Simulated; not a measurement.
# PbS: properties at the relaxed cell, part 2 of 4

The task, for PbS: measure the bulk modulus from energies at several volumes.


**3. Volume × 1.03**

input.yaml reads:

```yaml
crystal:
  lattice:
    - [2.1026449265, -6.0641361544, 0.0]
    - [2.1026449265, 6.0641361544, 0.0]
    - [0.0, 0.0, 4.3135376672]
  atoms:
    - { symbol: Pb, position: [0.8694780853, 0.1305219147, 0.75] }
    - { symbol: Pb, position: [0.1305219147, 0.8694780853, 0.25] }
    - { symbol: S, position: [0.6462637645, 0.3537362355, 0.75] }
    - { symbol: S, position: [0.3537362355, 0.6462637645, 0.25] }
basis:
  ecutwfc: 500
kpoints:
  mp_grid: { grid: [8, 8, 6] }
hamiltonian:
  xc: r2scan
scf:
  occupations: { method: gaussian, width: 0.02 }
output:
  forces: true
  stress: true
  eigenvalues: true
relax:
  adjacent_minimum: "off"
  f_tol: 0.01
  max_steps: 30
  cell: { stress_tol: 0.1, fix: [volume] }
```

Run with:

```console
dft run input.yaml --threads 2 --pin off --max-ram 5120MiB --backend cpu --events-out ev --progress --plain --runs-dir out
```

Standard output:

```text
Warning: RAYON_NUM_THREADS=2 ignored (pool sized by the plan → 2); use --threads N
Engine: dft, x86_64-unknown-linux-gnu
Pseudopotentials: kind: paw
Pseudopotential: Pb, paw, valence charge 14, recommended cutoff 500 eV (meta_gga), Pb.paw
Pseudopotential: S, paw, valence charge 6, recommended cutoff 500 eV (meta_gga), S.paw
Functional definition: r2SCAN
  parameter k0 = 0.174
  parameter k1 = 0.065
  parameter a1 = 4.9479
  exchange = r2scan_x(k0 = k0, k1 = k1, a1 = a1)
  correlation = r2scan_c
Crystal: 4 atoms, lattice volume = 110.001 Å³
Basis set: ecut = 500 eV, 2799 PW (Γ), exchange–correlation on 192×192×128 points (64 copies of the dense FFT grid, shifted against one another)
Bands: 24, of which v1, the nominal top of the filled ones, is band 20 counted from 1 (19 counted from 0)
Symmetry: 8 space group operations
Space group: Cmcm (ITA 63), of the structure as read, at distance tolerance 4.8e-5 Å
k-points: 84 of 384
Non-local potential: Pb, projectors of the file, l = 0: 2, l = 1: 2, l = 2: 2, l = 3: 2
Non-local potential: S, projectors of the file, l = 0: 2, l = 1: 2, l = 2: 2
PAW form: soft (Blöchl's): semilocal exchange-correlation on the pseudo side does not see the compensation charge
PAW frozen core: Pb, regenerated for the run's functional (the file was generated under x = pbe(κ = 0.804, μ = 0.2195149727645171), c = pbe(β = 0.06672455060314922))
PAW frozen core: S, regenerated for the run's functional (the file was generated under x = pbe(κ = 0.804, μ = 0.2195149727645171), c = pbe(β = 0.06672455060314922))
PAW one-centre angular grid: Pb, 590 points (default); XC on 160 Gauss nodes
PAW one-centre angular grid: S, 302 points (default); XC on 160 Gauss nodes
Initial density: superposition of atomic densities (neutral atoms: chi_scale 0, normalization atom), corrected by the library's trained network
Initial wavefunctions: pseudopotential atomic-orbital guess
Functional: x = r2scan, c = r2scan; τ floored in thin density (d = 2e-4 eV/Å³)
SCF iter   1: F=—  HF=-25655.893138 eV  |F-HF|=—  |Δ(HF+E_count)|=         —  Δρ=6.08e-3  dr2=2.63e-2  dr2_τ=9.16e-3  ethr=1.77e-3  ⟨swp⟩=7.3  Hψ=10624  notcnv=0
preconditioner: auto → Resta (q_TF=auto, 2.305 Å⁻¹)  ε∞=3.3  [insulator: Δε(μ)=1.521 eV  Ē_g=14.663 eV  σ=0.020 eV  W_gap=1.00  n_scr=26 (ndim 8)  ℏωp=22.4 eV  f_vac=0.000  D(μ)=0.00/eV (n_scr^D=0)  ε∞_Penn≈3.3]
SCF iter   2: F=—  HF=-25655.905091 eV  |F-HF|=—  |Δ(HF+E_count)|=   1.20e-2  Δρ=2.85e-3  dr2=6.88e-3  dr2_τ=2.12e-4  ethr=6.57e-5  ⟨swp⟩=2.2  Hψ=4711  notcnv=0
SCF iter   3: F=—  HF=-25655.905013 eV  |F-HF|=—  |Δ(HF+E_count)|=   7.85e-5  Δρ=7.07e-4  dr2=3.75e-4  dr2_τ=3.56e-5  ethr=1.72e-5  ⟨swp⟩=3.0  Hψ=4032  notcnv=0
SCF iter   4: F=—  HF=-25655.905120 eV  |F-HF|=—  |Δ(HF+E_count)|=   1.07e-4  Δρ=1.80e-4  dr2=4.22e-5  dr2_τ=5.01e-6  ethr=9.38e-7  ⟨swp⟩=2.2  Hψ=2918  notcnv=0
SCF iter   5: F=—  HF=-25655.905141 eV  |F-HF|=—  |Δ(HF+E_count)|=   2.16e-5  Δρ=3.96e-5  dr2=1.16e-6  dr2_τ=5.93e-8  ethr=1.06e-7  ⟨swp⟩=2.0  Hψ=2688  notcnv=0
SCF iter   6: F=-25655.905142 eV  HF=-25655.905143 eV  |F-HF|=5.34e-8  |Δ(HF+E_count)|=   1.26e-6  Δρ=8.10e-6  dr2=9.95e-8  dr2_τ=9.47e-9  ethr=2.50e-10  ⟨swp⟩=7.7  Hψ=11451  notcnv=0
SCF 1 converged in 6 iterations: F = -25655.905142 eV  dr2 = 9.95e-8
relax step   1: F+E_penalty+E_count = -25655.90514249 eV  Δ(F+E_penalty+E_count) = +0.000e0 eV  max|allowed force component| = 1.803e-1 eV/Å  Δτ_max = 0.0000 Å  P = -1.551 GPa  Ω = 110.001 Å³  fix = [volume]  reactions: volume -1.551 GPa  (6 SCF iters, dr2 threshold 1.00e-7 eV, accepted)
Basis set: ecut = 500 eV, 2779 PW (Γ), exchange–correlation on 192×192×128 points (64 copies of the dense FFT grid, shifted against one another)
Initial density: handed on by an earlier stage of this run
Initial wavefunctions: those handed on with the density
iter 1 solved again at ethr=5.13e-5 eV; its pass at ethr=3.10e-3 eV (dr2=2.05e-2 eV) is discarded
SCF iter   1: F=—  HF=-25655.566616 eV  |F-HF|=—  |Δ(HF+E_count)|=         —  Δρ=3.89e-3  dr2=2.10e-2  dr2_τ=2.88e-1  ethr=5.13e-5  ⟨swp⟩=1.9  Hψ=13527  notcnv=0
preconditioner: auto → Resta (q_TF=auto, 2.305 Å⁻¹)  ε∞=3.3  [insulator: Δε(μ)=1.505 eV  Ē_g=14.722 eV  σ=0.020 eV  W_gap=1.00  n_scr=26 (ndim 8)  ℏωp=22.4 eV  f_vac=0.000  D(μ)=0.00/eV (n_scr^D=0)  ε∞_Penn≈3.3]
SCF iter   2: F=—  HF=-25655.905267 eV  |F-HF|=—  |Δ(HF+E_count)|=   3.39e-1  Δρ=1.94e-3  dr2=8.78e-3  dr2_τ=1.29e-4  ethr=5.13e-5  ⟨swp⟩=3.2  Hψ=4992  notcnv=0  defer=1
SCF iter   3: F=—  HF=-25655.904167 eV  |F-HF|=—  |Δ(HF+E_count)|=   1.10e-3  Δρ=1.33e-3  dr2=3.11e-3  dr2_τ=4.61e-5  ethr=2.19e-5  ⟨swp⟩=2.1  Hψ=2478  notcnv=0
SCF iter   4: F=—  HF=-25655.904092 eV  |F-HF|=—  |Δ(HF+E_count)|=   7.50e-5  Δρ=4.83e-4  dr2=2.04e-4  dr2_τ=1.01e-5  ethr=7.76e-6  ⟨swp⟩=2.0  Hψ=3989  notcnv=0
SCF iter   5: F=—  HF=-25655.904174 eV  |F-HF|=—  |Δ(HF+E_count)|=   8.22e-5  Δρ=2.66e-4  dr2=1.51e-4  dr2_τ=7.20e-7  ethr=5.11e-7  ⟨swp⟩=2.8  Hψ=3707  notcnv=0
SCF iter   6: F=—  HF=-25655.904153 eV  |F-HF|=—  |Δ(HF+E_count)|=   2.12e-5  Δρ=1.00e-4  dr2=2.03e-5  dr2_τ=1.57e-7  ethr=3.79e-7  ⟨swp⟩=2.4  Hψ=3726  notcnv=0
SCF iter   7: F=—  HF=-25655.904151 eV  |F-HF|=—  |Δ(HF+E_count)|=   1.95e-6  Δρ=4.56e-5  dr2=4.61e-6  dr2_τ=2.08e-8  ethr=5.09e-8  ⟨swp⟩=2.0  Hψ=3688  notcnv=0
SCF iter   8: F=—  HF=-25655.904150 eV  |F-HF|=—  |Δ(HF+E_count)|=   5.30e-7  Δρ=1.45e-5  dr2=5.03e-7  dr2_τ=1.79e-9  ethr=1.15e-8  ⟨swp⟩=2.3  Hψ=3723  notcnv=0
SCF iter   9: F=-25655.904150 eV  HF=-25655.904150 eV  |F-HF|=1.16e-8  |Δ(HF+E_count)|=   5.52e-8  Δρ=2.90e-6  dr2=2.11e-8  dr2_τ=9.23e-11  ethr=1.00e-9  ⟨swp⟩=6.2  Hψ=9237  notcnv=0
SCF 2 converged in 9 iterations: F = -25655.904150 eV  dr2 = 2.11e-8
relax step   2: F+E_penalty+E_count = -25655.90415000 eV  Δ(F+E_penalty+E_count) = +9.925e-4 eV  max|allowed force component| = 2.169e-1 eV/Å  Δτ_max = 0.0747 Å  P = -0.001 GPa  Ω = 110.001 Å³  energy of the carried Pulay correction = +2.781e-18 eV  fix = [volume]  (9 SCF iters, dr2 threshold 4.00e-7 eV, rejected (line search))
iter 1 solved again at ethr=1.00e-5 eV; its pass at ethr=3.10e-3 eV (dr2=4.01e-3 eV) is discarded
SCF iter   1: F=—  HF=-25655.833558 eV  |F-HF|=—  |Δ(HF+E_count)|=         —  Δρ=1.97e-3  dr2=4.21e-3  dr2_τ=9.51e-2  ethr=1.00e-5  ⟨swp⟩=2.0  Hψ=13412  notcnv=0
preconditioner: auto → Resta (q_TF=auto, 2.305 Å⁻¹)  ε∞=3.3  [insulator: Δε(μ)=1.590 eV  Ē_g=14.667 eV  σ=0.020 eV  W_gap=1.00  n_scr=26 (ndim 8)  ℏωp=22.4 eV  f_vac=0.000  D(μ)=0.00/eV (n_scr^D=0)  ε∞_Penn≈3.3]
SCF iter   2: F=—  HF=-25655.913049 eV  |F-HF|=—  |Δ(HF+E_count)|=   7.95e-2  Δρ=1.08e-3  dr2=1.69e-3  dr2_τ=5.97e-5  ethr=1.00e-5  ⟨swp⟩=3.0  Hψ=4989  notcnv=0
SCF iter   3: F=—  HF=-25655.913042 eV  |F-HF|=—  |Δ(HF+E_count)|=   7.18e-6  Δρ=6.86e-4  dr2=5.27e-4  dr2_τ=1.63e-5  ethr=4.23e-6  ⟨swp⟩=2.0  Hψ=2627  notcnv=0
SCF iter   4: F=—  HF=-25655.913172 eV  |F-HF|=—  |Δ(HF+E_count)|=   1.31e-4  Δρ=1.22e-4  dr2=1.90e-5  dr2_τ=1.01e-6  ethr=1.32e-6  ⟨swp⟩=2.0  Hψ=3650  notcnv=0
SCF iter   5: F=—  HF=-25655.913176 eV  |F-HF|=—  |Δ(HF+E_count)|=   3.90e-6  Δρ=4.86e-5  dr2=3.81e-6  dr2_τ=5.18e-8  ethr=4.74e-8  ⟨swp⟩=2.7  Hψ=3744  notcnv=0
SCF iter   6: F=—  HF=-25655.913182 eV  |F-HF|=—  |Δ(HF+E_count)|=   5.55e-6  Δρ=1.59e-5  dr2=3.67e-7  dr2_τ=8.20e-9  ethr=9.53e-9  ⟨swp⟩=2.9  Hψ=3911  notcnv=0
SCF iter   7: F=—  HF=-25655.913182 eV  |F-HF|=—  |Δ(HF+E_count)|=   2.60e-8  Δρ=4.79e-6  dr2=4.16e-8  dr2_τ=2.08e-10  ethr=9.17e-10  ⟨swp⟩=3.0  Hψ=3717  notcnv=0
SCF iter   8: F=—  HF=-25655.913182 eV  |F-HF|=—  |Δ(HF+E_count)|=   1.16e-9  Δρ=1.71e-6  dr2=4.95e-9  dr2_τ=1.10e-10  ethr=1.04e-10  ⟨swp⟩=2.6  Hψ=3730  notcnv=0
SCF iter   9: F=—  HF=-25655.913182 eV  |F-HF|=—  |Δ(HF+E_count)|=  1.86e-10  Δρ=6.45e-7  dr2=6.37e-10  dr2_τ=4.01e-12  ethr=1.24e-11  ⟨swp⟩=3.0  Hψ=3724  notcnv=0
SCF iter  10: F=-25655.913182 eV  HF=-25655.913182 eV  |F-HF|=0.00e0  |Δ(HF+E_count)|=  1.46e-11  Δρ=4.93e-8  dr2=4.12e-12  dr2_τ=1.45e-13  ethr=1.00e-12  ⟨swp⟩=5.3  Hψ=8410  notcnv=0
SCF 3 converged in 10 iterations: F = -25655.913182 eV  dr2 = 4.12e-12
relax step   3: F+E_penalty+E_count = -25655.91318191 eV  Δ(F+E_penalty+E_count) = -8.039e-3 eV  max|allowed force component| = 2.315e-2 eV/Å  Δτ_max = 0.0318 Å  P = -0.778 GPa  Ω = 110.001 Å³  energy of the carried Pulay correction = +5.562e-18 eV  fix = [volume]  reactions: volume -0.778 GPa  (10 SCF iters, accepted)
Basis set: ecut = 500 eV, 2763 PW (Γ), exchange–correlation on 192×192×128 points (64 copies of the dense FFT grid, shifted against one another)
iter 1 solved again at ethr=2.76e-7 eV; its pass at ethr=3.10e-3 eV (dr2=1.10e-4 eV) is discarded
SCF iter   1: F=—  HF=-25655.913004 eV  |F-HF|=—  |Δ(HF+E_count)|=         —  Δρ=2.45e-4  dr2=8.64e-5  dr2_τ=6.05e-4  ethr=2.76e-7  ⟨swp⟩=3.0  Hψ=13129  notcnv=0
preconditioner: auto → Resta (q_TF=auto, 2.305 Å⁻¹)  ε∞=3.3  [insulator: Δε(μ)=1.487 eV  Ē_g=14.668 eV  σ=0.020 eV  W_gap=1.00  n_scr=26 (ndim 8)  ℏωp=22.4 eV  f_vac=0.000  D(μ)=0.00/eV (n_scr^D=0)  ε∞_Penn≈3.3]
SCF iter   2: F=—  HF=-25655.913451 eV  |F-HF|=—  |Δ(HF+E_count)|=   4.47e-4  Δρ=1.60e-4  dr2=4.19e-5  dr2_τ=6.75e-7  ethr=2.16e-7  ⟨swp⟩=2.0  Hψ=3973  notcnv=0
SCF iter   3: F=—  HF=-25655.913448 eV  |F-HF|=—  |Δ(HF+E_count)|=   2.74e-6  Δρ=6.36e-5  dr2=1.05e-5  dr2_τ=2.95e-7  ethr=1.05e-7  ⟨swp⟩=3.0  Hψ=3697  notcnv=0
SCF iter   4: F=—  HF=-25655.913454 eV  |F-HF|=—  |Δ(HF+E_count)|=   6.18e-6  Δρ=2.54e-5  dr2=1.03e-6  dr2_τ=2.47e-8  ethr=2.62e-8  ⟨swp⟩=2.7  Hψ=3308  notcnv=0
SCF iter   5: F=—  HF=-25655.913455 eV  |F-HF|=—  |Δ(HF+E_count)|=   5.29e-7  Δρ=6.69e-6  dr2=4.29e-8  dr2_τ=2.10e-9  ethr=2.57e-9  ⟨swp⟩=3.0  Hψ=3680  notcnv=0
SCF iter   6: F=-25655.913455 eV  HF=-25655.913455 eV  |F-HF|=3.71e-10  |Δ(HF+E_count)|=   4.85e-8  Δρ=1.98e-6  dr2=5.50e-9  dr2_τ=2.01e-10  ethr=8.38e-11  ⟨swp⟩=5.1  Hψ=7875  notcnv=0
SCF 4 converged in 6 iterations: F = -25655.913455 eV  dr2 = 5.50e-9
relax step   4: F+E_penalty+E_count = -25655.91345498 eV  Δ(F+E_penalty+E_count) = -2.731e-4 eV  max|allowed force component| = 1.124e-2 eV/Å  Δτ_max = 0.0075 Å  P = -0.721 GPa  Ω = 110.001 Å³  fix = [volume]  reactions: volume -0.721 GPa  (6 SCF iters, dr2 threshold 3.35e-8 eV, accepted)
iter 1 solved again at ethr=6.03e-8 eV; its pass at ethr=3.10e-3 eV (dr2=2.41e-5 eV) is discarded
SCF iter   1: F=—  HF=-25655.913437 eV  |F-HF|=—  |Δ(HF+E_count)|=         —  Δρ=1.44e-4  dr2=2.62e-5  dr2_τ=1.22e-4  ethr=6.03e-8  ⟨swp⟩=3.0  Hψ=12656  notcnv=0
preconditioner: auto → Resta (q_TF=auto, 2.305 Å⁻¹)  ε∞=3.3  [insulator: Δε(μ)=1.478 eV  Ē_g=14.668 eV  σ=0.020 eV  W_gap=1.00  n_scr=26 (ndim 8)  ℏωp=22.4 eV  f_vac=0.000  D(μ)=0.00/eV (n_scr^D=0)  ε∞_Penn≈3.3]
SCF iter   2: F=—  HF=-25655.913481 eV  |F-HF|=—  |Δ(HF+E_count)|=   4.41e-5  Δρ=7.88e-5  dr2=9.19e-6  dr2_τ=1.86e-7  ethr=6.03e-8  ⟨swp⟩=2.0  Hψ=2856  notcnv=0
SCF iter   3: F=—  HF=-25655.913479 eV  |F-HF|=—  |Δ(HF+E_count)|=   2.56e-6  Δρ=2.65e-5  dr2=1.50e-6  dr2_τ=4.61e-8  ethr=2.30e-8  ⟨swp⟩=2.1  Hψ=2658  notcnv=0
SCF iter   4: F=—  HF=-25655.913486 eV  |F-HF|=—  |Δ(HF+E_count)|=   6.79e-6  Δρ=1.09e-5  dr2=2.10e-7  dr2_τ=3.59e-9  ethr=3.75e-9  ⟨swp⟩=3.0  Hψ=3875  notcnv=0
SCF iter   5: F=-25655.913486 eV  HF=-25655.913486 eV  |F-HF|=2.56e-9  |Δ(HF+E_count)|=   1.05e-7  Δρ=1.97e-6  dr2=5.24e-9  dr2_τ=3.37e-10  ethr=1.98e-11  ⟨swp⟩=4.3  Hψ=10566  notcnv=0
SCF 5 converged in 5 iterations: F = -25655.913486 eV  dr2 = 5.24e-9
relax step   5: F+E_penalty+E_count = -25655.91348583 eV  Δ(F+E_penalty+E_count) = -3.085e-5 eV  max|allowed force component| = 2.628e-3 eV/Å  Δτ_max = 0.0034 Å  P = -0.698 GPa  Ω = 110.001 Å³  energy of the carried Pulay correction = +2.781e-18 eV  fix = [volume]  reactions: volume -0.698 GPa  (5 SCF iters, dr2 threshold 7.90e-9 eV, accepted)
Initial wavefunctions: pseudopotential atomic-orbital guess (no wavefunctions were taken with the density)
iter 1 solved again at ethr=1.92e-7 eV; its pass at ethr=3.10e-3 eV (dr2=7.69e-5 eV) is discarded
SCF iter   1: F=—  HF=-25655.913480 eV  |F-HF|=—  |Δ(HF+E_count)|=         —  Δρ=8.47e-6  dr2=1.21e-8  dr2_τ=4.81e-8  ethr=1.92e-7  ⟨swp⟩=3.1  Hψ=16676  notcnv=0
eigensolver tolerance schedule: the retry pair's looser diagonalisation over-reported the residual by 6370.38 of it (diagonalisation noise at 0.65 of the residual, at the tolerance the schedule requests for it); recorded, not acted on — ethr = c·dr2/N_el stays at c = 1.0e-1
preconditioner: auto → Resta (q_TF=auto, 2.305 Å⁻¹)  ε∞=3.3  [insulator: Δε(μ)=1.477 eV  Ē_g=14.668 eV  σ=0.020 eV  W_gap=1.00  n_scr=26 (ndim 8)  ℏωp=22.4 eV  f_vac=0.000  D(μ)=0.00/eV (n_scr^D=0)  ε∞_Penn≈3.3]
SCF iter   2: F=—  HF=-25655.913485 eV  |F-HF|=—  |Δ(HF+E_count)|=   4.88e-6  Δρ=4.50e-6  dr2=4.32e-9  dr2_τ=2.71e-9  ethr=3.02e-11  ⟨swp⟩=3.8  Hψ=4933  notcnv=0
SCF iter   3: F=—  HF=-25655.913485 eV  |F-HF|=—  |Δ(HF+E_count)|=   2.98e-8  Δρ=1.41e-6  dr2=7.22e-10  dr2_τ=2.68e-10  ethr=1.08e-11  ⟨swp⟩=2.0  Hψ=2856  notcnv=0
SCF iter   4: F=-25655.913485 eV  HF=-25655.913485 eV  |F-HF|=2.91e-11  |Δ(HF+E_count)|=   3.11e-9  Δρ=2.91e-7  dr2=9.14e-11  dr2_τ=6.12e-12  ethr=1.00e-12  ⟨swp⟩=3.6  Hψ=9858  notcnv=0
SCF 6 converged in 4 iterations: F = -25655.913485 eV  dr2 = 9.14e-11
relax step   6: F+E_penalty+E_count = -25655.91348506 eV  Δ(F+E_penalty+E_count) = +7.694e-7 eV  max|allowed force component| = 2.660e-3 eV/Å  Δτ_max = 0.0000 Å  P = -0.698 GPa  Ω = 110.001 Å³  fix = [volume]  reactions: volume -0.698 GPa  stress off target by 2.06e-2 GPa on what of the cell is left free  SCF on the basis re-selected at this cell (its energy is not comparable with the rows above)  (4 SCF iters)
basis re-selected at this cell: Δ(F+E_penalty+E_count) = +7.694e-7 eV, ΔP = +0.000 GPa vs the last step (what re-selecting the basis moved, of the pressure what is left beyond the Pulay correction that the steps carried, after the strain that the cell walked since its last selection, with what the two solves' SCF thresholds leave and, on support functions, any second-order correction that the steps lacked; it is no measure of the basis error at this ecutwfc). This SCF's stress stands 2.06e-2 GPa from its target on what of the cell is left free (relax.cell.stress_tol is 1.00e-1 GPa) and its largest allowed force component is 2.66e-3 eV/Å (relax.f_tol is 1.00e-2 eV/Å): within both
SCF converged after 4 iterations
Free energy (F): -25655.913485 eV
Harris-Foulkes:  -25655.913485 eV  (|F-HF|=2.91e-11)
Internal energy: -25655.913485 eV  (E = F + TS)
E sigma→0 (E₀):  -25655.913485 eV
Fermi energy:    7.570709 eV
--- Per-component energies (eV) ---
  E_band       = -162.044378
  E_kinetic    = 785.255536
  E_local      = -2602.269737  (includes V_loc(G=0)·N_el)
  E_nonlocal   = 758.465550
  E_hartree    = 1017.987383
  E_xc         = -600.021582
  E_vxc        = -478.547658  (∫ρ·V_xc dr)
  E_paw        = -22082.936686  (= ΣΔE_a)
  E_vpaw       = -690.781690  (= ΣTr[D̂ρ^β])
  E_aug_tail   = 0.000040  (compensation charges beyond the density's cutoff)
  E_vtau       = 29.859088  (kinetic-family band-sum trace: ∫τ·v_τ [+ j·A + Jᵃ·Aᵃ] dr)
  E_ewald      = -2934.105460
  E_core_change = 1.711471  (= ΣΔE_core)
  E_smearing   = -0.000000  (= −TS)
  E_closure    = 0.000000  (closes the sum)
  Σ components = -25655.913485   (vs F -25655.913485, Δ=0.00e0)
--- Forces (eV/Å), atoms counted from 1 ---
  atom   1  Pb     0.00000000    -0.00186956     0.00000000
  atom   2  Pb     0.00000000     0.00186956     0.00000000
  atom   3  S      0.00000000     0.00266002     0.00000000
  atom   4  S      0.00000000    -0.00266002     0.00000000
  max |Σ_I F_I| component: 4.34e-19 eV/Å
--- Stress (GPa, compression-positive) ---
       -0.707193       0.000000       0.000000
        0.000000      -0.677697       0.000000
        0.000000       0.000000      -0.710053
  P = ⅓ Tr σ = -0.6983 GPa (-6.983 kbar)
--- Band table (eV; the first three rows and the last of 84) ---
  k-point 0: bands = ["-10.0841", "-9.9846", "-9.9834", "-9.9621", "-9.9464", "-9.9393", "-9.9286", "-9.9191", "-9.8997", "-9.8686", "-6.5123", "-4.7518", "-0.0710", "1.0270", "2.7682", "3.9927", "4.4162", "5.2633", "5.4057", "6.4501", "11.9927", "12.0100", "12.1132", "12.7840"]
  k-point 1: bands = ["-10.0672", "-9.9829", "-9.9802", "-9.9568", "-9.9482", "-9.9429", "-9.9421", "-9.9099", "-9.8972", "-9.8779", "-6.3559", "-4.7609", "-0.4562", "0.6130", "2.9329", "4.4029", "4.6242", "5.4271", "5.7929", "6.2822", "11.3147", "11.3816", "11.5231", "12.1367"]
  k-point 2: bands = ["-10.0308", "-9.9869", "-9.9670", "-9.9633", "-9.9611", "-9.9421", "-9.9363", "-9.9016", "-9.9003", "-9.8949", "-5.9214", "-4.9040", "-0.9724", "-0.2288", "3.4605", "4.8342", "5.1689", "5.7572", "6.1547", "6.5411", "9.7496", "10.0018", "10.2584", "11.0122"]
  k-point 83: bands = ["-10.0107", "-10.0107", "-9.9612", "-9.9612", "-9.9492", "-9.9492", "-9.9059", "-9.9059", "-9.9049", "-9.9049", "-5.3042", "-5.3042", "-1.2317", "-1.2317", "5.5416", "5.5416", "5.6512", "5.6512", "6.4884", "6.4884", "8.9523", "8.9523", "10.3739", "10.3739"]
--- Relaxed structure (5 steps of the walk, 4 accepted, 1 SCFs on fresh bases) ---
  F+E_penalty+E_count = -25655.91348506 eV   max|allowed force component| = 2.660e-3 eV/Å   (the final SCF, on the basis selected at the relaxed cell)
  cell:  # Å, volume = 110.0015 Å³
    - [2.0958983771676154, -6.128601504477711, 0.0]
    - [2.0958983771676154, 6.128601504477711, 0.0]
    - [0.0, 0.0, 4.281903477532656]
  atoms:
    - { symbol: Pb, position: [0.8670659047001984, 0.1329340952998016, 0.7499999999999999] }
    - { symbol: Pb, position: [0.1329340952998016, 0.8670659047001984, 0.24999999999999997] }
    - { symbol: S, position: [0.6484383629080417, 0.35156163709195826, 0.7499999999999999] }
    - { symbol: S, position: [0.35156163709195826, 0.6484383629080417, 0.24999999999999997] }
```

It took 34 s on 2 threads of AMD EPYC 9R45 (Zen 5), shared host; peak memory 0.91 GiB.

Relaxation path:

```csv
step,E - E(step 1) (eV/cell),largest force component (eV/Å),pressure (GPa),volume (Å³)
1,0.0000,0.1803,-1.55,110.00
2,0.0010,0.2169,0.00,110.00
3,-0.0080,0.0232,-0.78,110.00
4,-0.0083,0.0112,-0.72,110.00
5,-0.0083,0.0026,-0.70,110.00
6,-0.0083,0.0027,-0.70,110.00
```

Step 1 is the start. Step 6 repeats the geometry before it on a plane-wave basis chosen anew for that cell, so its energy need not be comparable with the rows above. Step 2 was tried and not accepted.

Lengths and angles in the start's conventional setting:

|  | before | after | change |
| --- | --- | --- | --- |
| a (Å) | 4.205 | 4.192 | -0.3 % |
| b (Å) | 12.128 | 12.257 | +1.1 % |
| c (Å) | 4.314 | 4.282 | -0.7 % |
| volume (Å³/atom) | 27.50 | 27.50 | 0.0 % |
| shortest distance (Å) | 2.707 | 2.680 | -1.0 % |
| space group (0.01 Å) | Cmcm | Cmcm | same |

Forces and stress were held to the start's 8 operations: a distortion of lower symmetry was not tested.

**4. The cell scaled to 0.94 of its volume**

input.yaml reads:

```yaml
crystal:
  lattice:
    - [2.0433490585, -5.8294607872, 0.0]
    - [2.0433490585, 5.8294607872, 0.0]
    - [0.0, 0.0, 4.2139381756]
  atoms:
    - { symbol: Pb, position: [0.8718435345, 0.1281564655, 0.75] }
    - { symbol: Pb, position: [0.1281564655, 0.8718435345, 0.25] }
    - { symbol: S, position: [0.6443810078, 0.3556189922, 0.75] }
    - { symbol: S, position: [0.3556189922, 0.6443810078, 0.25] }
basis:
  ecutwfc: 500
kpoints:
  mp_grid: { grid: [8, 8, 6] }
hamiltonian:
  xc: r2scan
scf:
  occupations: { method: gaussian, width: 0.02 }
output:
  forces: true
  stress: true
  eigenvalues: true
relax:
  adjacent_minimum: "off"
  f_tol: 0.01
  max_steps: 30
  cell: { stress_tol: 0.1, fix: [volume] }
```

Run with:

```console
dft run input.yaml --threads 2 --pin off --max-ram 5120MiB --backend cpu --events-out ev --progress --plain --runs-dir out
```

Standard output (excerpt; [...] marks lines left out):

```text
[...]
relax step   5: F+E_penalty+E_count = -25655.87897938 eV  Δ(F+E_penalty+E_count) = -9.156e-6 eV  max|allowed force component| = 2.137e-3 eV/Å  Δτ_max = 0.0000 Å  P = +2.333 GPa  Ω = 100.390 Å³  fix = [volume]  reactions: volume +2.333 GPa  stress off target by 3.46e-2 GPa on what of the [...]
SCF converged after 4 iterations
Free energy (F): -25655.878979 eV
[...]
E sigma→0 (E₀):  -25655.878979 eV
[...]
  cell:  # Å, volume = 100.3897 Å³
    - [2.0460418918539887, -5.785640400411896, 0.0]
    - [2.0460418918539887, 5.785640400411896, 0.0]
    - [0.0, 0.0, 4.2402664571186826]
  atoms:
    - { symbol: Pb, position: [0.8739257978353789, 0.12607420216462106, 0.7500000000000001] }
    - { symbol: Pb, position: [0.12607420216462106, 0.8739257978353789, 0.25] }
    - { symbol: S, position: [0.6426615333330381, 0.35733846666696195, 0.7500000000000001] }
    - { symbol: S, position: [0.35733846666696195, 0.6426615333330381, 0.25] }
```

Run time: 29 s. Hardware: 2 threads of AMD EPYC 9R45 (Zen 5), shared host; peak memory 0.91 GiB.

(Part 2 of 4 ends here.)
